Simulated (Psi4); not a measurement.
# BiH5Si (BiH2(SiH3)) at 3 levels

We compute a comparison of 3 runs (CAM-B3LYP/def2-TZVP, BOP/def2-TZVPPD, AQCC/def2-SVP) of BiH5Si (BiH2(SiH3)). 

The results are computed with Psi4 1.11.

### 1 The molecule

The species is BiH5Si (7 atoms), typed as a singlet with charge 0. As SMILES, `[H][Bi]([H])[SiH3]`. Geometry: a GFN2-xTB relaxation, a rough one for these elements and not checked as a minimum.

Bond lengths: Bi1–Si4 2.599 Å, Bi1–H2 1.783 Å, Bi1–H3 1.784 Å, Si4–H5 1.456 Å, Si4–H6 1.465 Å, Si4–H7 1.462 Å. Angles: Bi1–Si4–H5 114.7°, Bi1–Si4–H6 111.8°, Bi1–Si4–H7 111.6°, H2–Bi1–Si4 88.4°, H3–Bi1–Si4 88.4°, H5–Si4–H6 106.4°, H5–Si4–H7 106.3°, H6–Si4–H7 105.4°, H2–Bi1–H3 89.1°.

### 2 The energy at CAM-B3LYP/def2-TZVP (core potential) (run 1)

bih5si.xyz reads:

```xyz
7
BiH5Si
Bi     0.630860     1.148570     1.199360
H      2.045060     1.031210     0.120120
H     -0.113720     2.292480     0.050760
Si    -0.459770    -0.792270    -0.141960
H     -0.480710    -0.598330    -1.585060
H     -1.848520    -1.019590     0.263940
H      0.226800    -2.062070     0.092840
```

bih5si.py reads:

```python
import psi4

psi4.set_memory(1600000000)
psi4.set_num_threads(1)
psi4.set_output_file('psi4.out', False)

with open('bih5si.xyz') as f:
    atoms = ''.join(f.readlines()[2:])
mol = psi4.geometry('0 1\n' + atoms + 'symmetry c1\nno_reorient\nno_com')

psi4.set_options({
    'basis': 'def2-TZVP',
    'puream': True,
    'e_convergence': 1e-09,
    'd_convergence': 1e-08,
    'scf_type': 'pk',
    'dft_radial_points': 99,
    'dft_spherical_points': 590,
})

energy_value, wavefunction = psi4.energy('cam-b3lyp', molecule=mol, return_wfn=True)
print(f'cam-b3lyp energy: {energy_value:.10f} Eh')
```

On the command line:

```bash
$ python bih5si.py
```

psi4.out:

```text
Psi4 1.11 release

   => Loading Basis Set <=

    Name: DEF2-TZVP
    Role: ORBITAL
    Keyword: BASIS

    !!!  WARNING: ECP capability is in beta. Please check occupations closely.  !!!

         ---------------------------------------------------------
                                   SCF
                              RKS Reference
                        1 Threads,   1525 MiB Core
         ---------------------------------------------------------

  ==> Geometry <==

    Molecular point group: c1
    Full point group: C1

    Geometry (in Angstrom), charge = 0, multiplicity = 1:

[... 153 lines left out ...]
                        Total Energy        Delta E     RMS |[F,P]|
[... 2 lines left out ...]
   @RKS iter   1:  -506.85565863550812   -1.72173e+00   6.07698e-03 DIIS/ADIIS
[... 1 line left out ...]
   @RKS iter   3:  -507.09245642021023   -1.22880e-01   3.48374e-04 DIIS/ADIIS
[... 1 line left out ...]
   @RKS iter   5:  -507.09304316599344   -1.05847e-04   3.78832e-05 DIIS
[... 1 line left out ...]
   @RKS iter   7:  -507.09305471477848   -1.28657e-06   1.71191e-06 DIIS
[... 1 line left out ...]
   @RKS iter   9:  -507.09305477391428   -2.02795e-09   1.96482e-07 DIIS
[... 1 line left out ...]
   @RKS iter  11:  -507.09305477423572   -1.44382e-11   6.83233e-09 DIIS
[... 28 lines left out ...]
    Final Occupation by Irrep:
[... 5 lines left out ...]
  @RKS Final Energy:  -507.09305477423572

   => Energetics <=

    Nuclear Repulsion Energy =            111.5387900530532477
    One-Electron Energy =                -999.7721143156891230
    Two-Electron Energy =                 410.4901122124335870
    DFT Exchange-Correlation Energy =     -29.3498427240334365
    Empirical Dispersion Energy =           0.0000000000000000
    VV10 Nonlocal Energy =                  0.0000000000000000
    Total Energy =                       -507.0930547742357248

Computation Completed

Properties will be evaluated at   0.000000,   0.000000,   0.000000 [a0]

Properties computed using the SCF density matrix

 Multipole Moments:

 ------------------------------------------------------------------------------------
     Multipole            Electronic (a.u.)      Nuclear  (a.u.)        Total (a.u.)
 ------------------------------------------------------------------------------------

 L = 1.  Multiply by 2.5417464519 to convert [e a0] to [Debye]
 Dipole X            :        -14.8945210           14.9324458            0.0379248
 Dipole Y            :        -28.1945760           28.2873671            0.0927911
 Dipole Z            :        -45.9636134           46.3747106            0.4110972
 Magnitude           :                                                    0.4231423

 ------------------------------------------------------------------------------------

	total time  =         35 seconds =       0.58 minutes
```

On the terminal:

```text
cam-b3lyp energy: -507.0930547742 Eh
```

Run time: 36 s. Hardware: 1 thread of Intel Xeon Platinum 8259CL at 2.50GHz (Skylake/Cascade Lake), shared host; peak memory 0.89 GiB.

### 3 A single-point energy at BOP/def2-TZVPPD (density fitting, core potential) (run 2)

bih5si.json reads:

```json
{
 "schema_name": "qcschema_input",
 "schema_version": 1,
 "molecule": {
  "schema_name": "qcschema_molecule",
  "schema_version": 2,
  "symbols": ["Bi", "H", "H", "Si", "H", "H", "H"],
  "geometry": [1.19215262, 2.17048273, 2.26646192, 3.86460331, 1.94870448, 0.2269939, -0.21489965, 4.33215935, 0.0959225, -0.86883938, -1.49717332, -0.26826552, -0.90841025, -1.13067983, -2.99532929, -3.49319654, -1.92674586, 0.49877431, 0.42858989, -3.89674755, 0.17544217],
  "molecular_charge": 0,
  "molecular_multiplicity": 1,
  "fix_symmetry": "c1"
 },
 "driver": "energy",
 "model": {
  "method": "bop",
  "basis": "def2-TZVPPD"
 },
 "keywords": {
  "reference": "rks",
  "scf_type": "disk_df"
 }
}
```

On the command line:

```bash
$ psi4 --qcschema bih5si.json -n 1 --memory 1600MB
```

stdout:

```text
Psi4 1.11 release

   => Loading Basis Set <=

    Name: DEF2-TZVPPD
    Role: ORBITAL
    Keyword: BASIS

    !!!  WARNING: ECP capability is in beta. Please check occupations closely.  !!!

         ---------------------------------------------------------
                                   SCF
                              RKS Reference
                        1 Threads,   1525 MiB Core
         ---------------------------------------------------------

  ==> Geometry <==

    Molecular point group: c1
    Full point group: C1

    Geometry (in Bohr), charge = 0, multiplicity = 1:

[... 94 lines left out ...]
    Weights Tolerance      =       1.00E-15
[... 53 lines left out ...]
   @DF-RKS iter SAD:  -505.56593366707665   -5.05566e+02   0.00000e+00
[... 1 line left out ...]
   @DF-RKS iter   2:  -506.24253896438108    3.04126e-01   7.05642e-03 DIIS/ADIIS
[... 1 line left out ...]
   @DF-RKS iter   4:  -507.06495470397073    4.51168e-04   5.58873e-04 DIIS/ADIIS
[... 1 line left out ...]
   @DF-RKS iter   6:  -507.07053136879415   -1.60804e-04   1.47469e-05 DIIS
[... 1 line left out ...]
   @DF-RKS iter   8:  -507.07053430008716   -9.31350e-08   1.41792e-06 DIIS
[... 1 line left out ...]
  Energy and wave function converged.
[... 33 lines left out ...]
  @DF-RKS Final Energy:  -507.07053434703573
[... 3 lines left out ...]
    Nuclear Repulsion Energy =            111.5387901764035092
    One-Electron Energy =                -999.8559324552273893
    Two-Electron Energy =                 421.1186708194539392
    DFT Exchange-Correlation Energy =     -39.8720628876657486
    Empirical Dispersion Energy =           0.0000000000000000
    VV10 Nonlocal Energy =                  0.0000000000000000
    Total Energy =                       -507.0705343470357320

Computation Completed

Properties will be evaluated at   0.000000,   0.000000,   0.000000 [a0]

Properties computed using the SCF density matrix

 Multipole Moments:

 ------------------------------------------------------------------------------------
     Multipole            Electronic (a.u.)      Nuclear  (a.u.)        Total (a.u.)
 ------------------------------------------------------------------------------------

 L = 1.  Multiply by 2.5417464519 to convert [e a0] to [Debye]
 Dipole X            :         24.0771975          -24.0314965            0.0457010
 Dipole Y            :         43.1558882          -43.0483296            0.1075586
 Dipole Z            :         34.6291778          -34.1774447            0.4517331
 Magnitude           :                                                    0.4666050

 ------------------------------------------------------------------------------------

	total time  =         12 seconds =       0.20 minutes

    Psi4 run time: 0:00:12.23
```

The result, in JSON:

```text
{
 "driver": "energy",
 "model": {
  "method": "bop",
  "basis": "def2-TZVPPD"
 },
 "success": true,
 "return_result": -507.07053434703573,
 "properties": {
  "calcinfo_nbasis": 189,
  "calcinfo_nmo": 189,
  "calcinfo_nalpha": 21,
  "calcinfo_nbeta": 21,
  "calcinfo_natom": 7,
  "nuclear_repulsion_energy": 111.53879017640351,
  "return_energy": -507.07053434703573,
  "scf_one_electron_energy": -999.8559324552274,
  "scf_two_electron_energy": 421.11867081945394,
  "scf_xc_energy": -39.87206288766575,
  "scf_dipole_moment": [0.04570100773807084, 0.10755861318857285, 0.45173309537555184],
  "scf_total_energy": -507.07053434703573,
  "scf_iterations": 9
 }
}
```

Wall time 14 s (1 thread of Intel Xeon Platinum 8259CL at 2.50GHz (Skylake/Cascade Lake), shared host); peak memory 0.96 GiB.

### 4 The energy at AQCC/def2-SVP (density fitting, core potential) (run 3)

run.py reads:

```python
import psi4

psi4.set_memory(1600000000)
psi4.set_num_threads(1)
psi4.set_output_file('output.dat', False)

molecule = psi4.geometry("""
0 1
Bi     1.19215262     2.17048273     2.26646192
H      3.86460331     1.94870448     0.22699390
H     -0.21489965     4.33215935     0.09592250
Si    -0.86883938    -1.49717332    -0.26826552
H     -0.90841025    -1.13067983    -2.99532929
H     -3.49319654    -1.92674586     0.49877431
H      0.42858989    -3.89674755     0.17544217
units bohr
no_reorient
no_com
""")

psi4.set_options({
    'scf_type': 'disk_df',
    'num_frozen_docc': 9,
    'level_shift': 0.1,
    'maxiter': 80,
})

result = psi4.energy("aqcc/def2-SVP")
print(f'total energy {result:.8f} hartree = {result * 27.211386:.5f} eV')
```

On the command line:

```bash
$ python run.py
```

output.dat:

```text
Psi4 1.11 release

   => Loading Basis Set <=

    Name: DEF2-SVP
    Role: ORBITAL
    Keyword: BASIS

    !!!  WARNING: ECP capability is in beta. Please check occupations closely.  !!!

         ---------------------------------------------------------
                                   SCF
                              RHF Reference
                        1 Threads,   1525 MiB Core
         ---------------------------------------------------------

  ==> Geometry <==

    Molecular point group: c1
    Full point group: C1

    Geometry (in Bohr), charge = 0, multiplicity = 1:

[... 100 lines left out ...]
   @DF-RHF iter   1:  -505.21681360897048   -2.36498e+00   3.53937e-03 ADIIS/DIIS
[... 2 lines left out ...]
   @DF-RHF iter   4:  -505.27122428148590   -1.07551e-03   5.86309e-05 DIIS
[... 2 lines left out ...]
   @DF-RHF iter   7:  -505.27126068822469   -1.40186e-07   7.89667e-07 DIIS
[... 2 lines left out ...]
   @DF-RHF iter  10:  -505.27126069374475   -2.26237e-11   1.24852e-08 DIIS
[... 26 lines left out ...]
    Final Occupation by Irrep:
[... 10 lines left out ...]
    One-Electron Energy =                -998.9780150072909919
[... 16 lines left out ...]
 Dipole X            :        -14.9130991           14.9324457            0.0193466
[... 22 lines left out ...]
 OEINTS: Overlap, kinetic, potential, dipole, and quadrupole integrals
[... 59 lines left out ...]
        e_convergence:                  1.000e-06
[... 31 lines left out ...]
  AQCC iterations converged!

  AQCC variational energy:      -0.278906363673
  AQCC transition energy:       -0.278906362895

        OS SCS-MP2 correlation energy:          -0.226706178860
        SS SCS-MP2 correlation energy:          -0.015018501232
        SCS-MP2 correlation energy:             -0.241724680092
      * SCS-MP2 total energy:                 -505.512985373838

        OS MP2 correlation energy:              -0.188921815717
        SS MP2 correlation energy:              -0.045055503695
        MP2 correlation energy:                 -0.233977319412
      * MP2 total energy:                     -505.505238013158

        OS AQCC correlation energy:             -0.232906129154
        SS AQCC correlation energy:             -0.046000233742
        AQCC correlation energy:                -0.278906363673
      * AQCC total energy:                    -505.550167057418

  Total time for AQCC iterations:       0.96 s (user)
                                        0.46 s (system)
                                           2 s (total)

  Time per iteration:                   0.07 s (user)
                                        0.03 s (system)
                                        0.14 s (total)

	total time  =          2 seconds =       0.03 minutes
```

The script printed:

```text
total energy -505.55016706 hartree = -13756.72074 eV
```

Wall time 6.6 s (1 thread of Intel Xeon Platinum 8259CL at 2.50GHz (Skylake/Cascade Lake), shared host); peak memory 0.35 GiB.

### 5 The series

```csv
run,level,integrals,integral approximation,SCF convergence threshold,energy (Eh),dipole moment (D),HOMO energy (eV),LUMO energy (eV),wall time
1,CAM-B3LYP/def2-TZVP (core potential),pk,none,1e-09,-507.093055,1.08,-8.60,0.42,36 s
2,"BOP/def2-TZVPPD (density fitting, core potential)",disk_df,program's default,–,-507.070534,1.19,-6.28,-1.04,14 s
3,"AQCC/def2-SVP (density fitting, core potential)",disk_df,program's default,–,-505.550167,–,-9.51,2.71,6.6 s
```

### 6 Outcome

| quantity | value |
| --- | --- |
| run 3: total energy | -505.55017 Eh |
| run 3: HOMO energy (Hartree–Fock orbitals) | -9.51 eV |
| run 3: LUMO energy (Hartree–Fock orbitals) | 2.71 eV |
| run 3: HOMO–LUMO gap (Hartree–Fock orbitals) | 12.22 eV |
| run 3: correlation energy (9 core orbitals frozen) | -278.9 mEh |

In words: Totals of different functionals can't be ranked against each other. All runs together took 57 s, the longest 36 s.
